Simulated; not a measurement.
Debugging a rigid scan of one bond length of C3H5I, SMILES CC=CI (unnamed code through its Python package).

`scan_c3h5i.py`
```python
"""Potential curve of C3H5I along one bond."""

import dft as az
import matplotlib.pyplot as plt
import numpy as np

SETTINGS = {
    "basis": "def2-SVP",
    "xc": "B3LYP",
    "vdw": "d4",
}


def main() -> None:
    geometry_ang = [
        ("C", [0.05064, 2.23192, -0.04176]),
        ("C", [-0.84923, -0.39098, 0.08712]),
        ("C", [0.70486, -2.33378, -0.05348]),
        ("I", [-0.24472, -5.99526, 0.18028]),
        ("H", [-0.60376, 3.30357, 1.62136]),
        ("H", [-0.95279, 3.26087, -1.68183]),
        ("H", [2.05713, 2.51991, -0.27344]),
        ("H", [-2.78636, -0.68464, 0.29347]),
        ("H", [2.79146, -1.9993, -0.16421]),
    ]
    c3h5i = az.Crystal.molecule()
    for symbol, xyz in geometry_ang:
        c3h5i = c3h5i.atom(symbol, xyz)

    symbols = [site.symbol for site in c3h5i.cartesian_sites]
    start = np.array([site.position_ang for site in c3h5i.cartesian_sites])
    axis = (start[8] - start[2]) / np.linalg.norm(start[8] - start[2])
    moving = [8]
    lengths, energies = [0.95, 1.03, 1.12, 1.23, 1.4, 1.68, 2.02, 2.46], []
    for length in lengths:
        xyz = start.copy()
        xyz[moving] += (length - np.linalg.norm(start[8] - start[2])) * axis
        point = az.Crystal.molecule()
        for symbol, place in zip(symbols, xyz):
            point = point.atom(symbol, place.tolist())
        base = (
            point.calculation()
            .basis(gaussian=SETTINGS["basis"])  # atom-centred Gaussian functions
            .functional(SETTINGS["xc"], dispersion=SETTINGS["vdw"])
        )
        rep = base.run(threads=1, pin="off").report
        energies.append(rep["free_energy_ev"])
        print(f"r = {length:6.3f} A  E = {energies[-1]:.5f} eV  <S^2> = {abs(rep['mean_field']['state']['spin_squared']):.3f}")

    print("energy above the lowest point (eV):", [round(e - min(energies), 3) for e in energies])
    plt.figure(figsize=(4.5, 3))
    plt.plot(lengths, np.array(energies) - min(energies), "o-")
    plt.xlabel("bond length (A)")
    plt.ylabel("E - E(min) (eV)")
    plt.tight_layout()
    plt.savefig("scan.png", dpi=100)


if __name__ == "__main__":
    main()
```

Output of `python scan_c3h5i.py`:
```text
r =  0.950 A  E = -11263.64875 eV  <S^2> = 0.000
r =  1.030 A  E = -11264.15204 eV  <S^2> = 0.000
r =  1.120 A  E = -11264.32905 eV  <S^2> = 0.000
r =  1.230 A  E = -11264.21447 eV  <S^2> = 0.000
r =  1.400 A  E = -11263.69590 eV  <S^2> = 0.000
r =  1.680 A  E = -11262.61406 eV  <S^2> = 0.000
r =  2.020 A  E = -11261.40788 eV  <S^2> = 0.000
r =  2.460 A  E = -11260.27731 eV  <S^2> = 0.000
energy above the lowest point (eV): [0.68, 0.177, 0.0, 0.115, 0.633, 1.715, 2.921, 4.052]
```

The script ran to its end, but the result can't be trusted. Why?

The fault: lengths in bohr are read as angstrom. Mended:

```diff
--- before
+++ after
@@ -15,11 +15,11 @@
     geometry_ang = [
-        ("C", [0.05064, 2.23192, -0.04176]),
-        ("C", [-0.84923, -0.39098, 0.08712]),
-        ("C", [0.70486, -2.33378, -0.05348]),
-        ("I", [-0.24472, -5.99526, 0.18028]),
-        ("H", [-0.60376, 3.30357, 1.62136]),
-        ("H", [-0.95279, 3.26087, -1.68183]),
-        ("H", [2.05713, 2.51991, -0.27344]),
-        ("H", [-2.78636, -0.68464, 0.29347]),
-        ("H", [2.79146, -1.9993, -0.16421]),
+        ("C", [0.0268, 1.1811, -0.0221]),
+        ("C", [-0.4494, -0.2069, 0.0461]),
+        ("C", [0.373, -1.235, -0.0283]),
+        ("I", [-0.1295, -3.1726, 0.0954]),
+        ("H", [-0.3195, 1.7482, 0.858]),
+        ("H", [-0.5042, 1.7256, -0.89]),
+        ("H", [1.0886, 1.3335, -0.1447]),
+        ("H", [-1.4745, -0.3623, 0.1553]),
+        ("H", [1.4772, -1.058, -0.0869]),
     ]
```

With that change:

```console
$ python scan_c3h5i.py
r =  0.950 A  E = -11292.62473 eV  <S^2> = 0.000
r =  1.030 A  E = -11293.02413 eV  <S^2> = 0.000
r =  1.120 A  E = -11293.09465 eV  <S^2> = 0.000
r =  1.230 A  E = -11292.86104 eV  <S^2> = 0.000
r =  1.400 A  E = -11292.18220 eV  <S^2> = 0.000
r =  1.680 A  E = -11290.88873 eV  <S^2> = 0.000
r =  2.020 A  E = -11289.51961 eV  <S^2> = 0.000
r =  2.460 A  E = -11288.27011 eV  <S^2> = 0.000
energy above the lowest point (eV): [0.47, 0.071, 0.0, 0.234, 0.912, 2.206, 3.575, 4.825]
```

Caveats:
- Total energies depend on the basis set; only differences at equal settings carry meaning.
- The rest of the molecule is held rigid at a force-field or estimated start geometry, and the basis set is modest; single-reference methods fail as a bond breaks.
- def2 sets replace the cores of elements past krypton by effective core potentials.
- b3lyp holds the VWN-RPA fit, as in Gaussian; the form of ORCA and Turbomole is b3lyp5.
- The orbitals are restricted, so S² is zero by construction.
- Toward dissociation an unrestricted state can lie under the restricted one, by tenths of an eV for polar bonds under a functional and by 1 to 2 eV or more for others.
- It ran for 35 s on 1 thread of Arm Neoverse V1 (shared host), peak memory 0.29 GiB.

(Lines on the test bed's own set-up are left out of the output.)
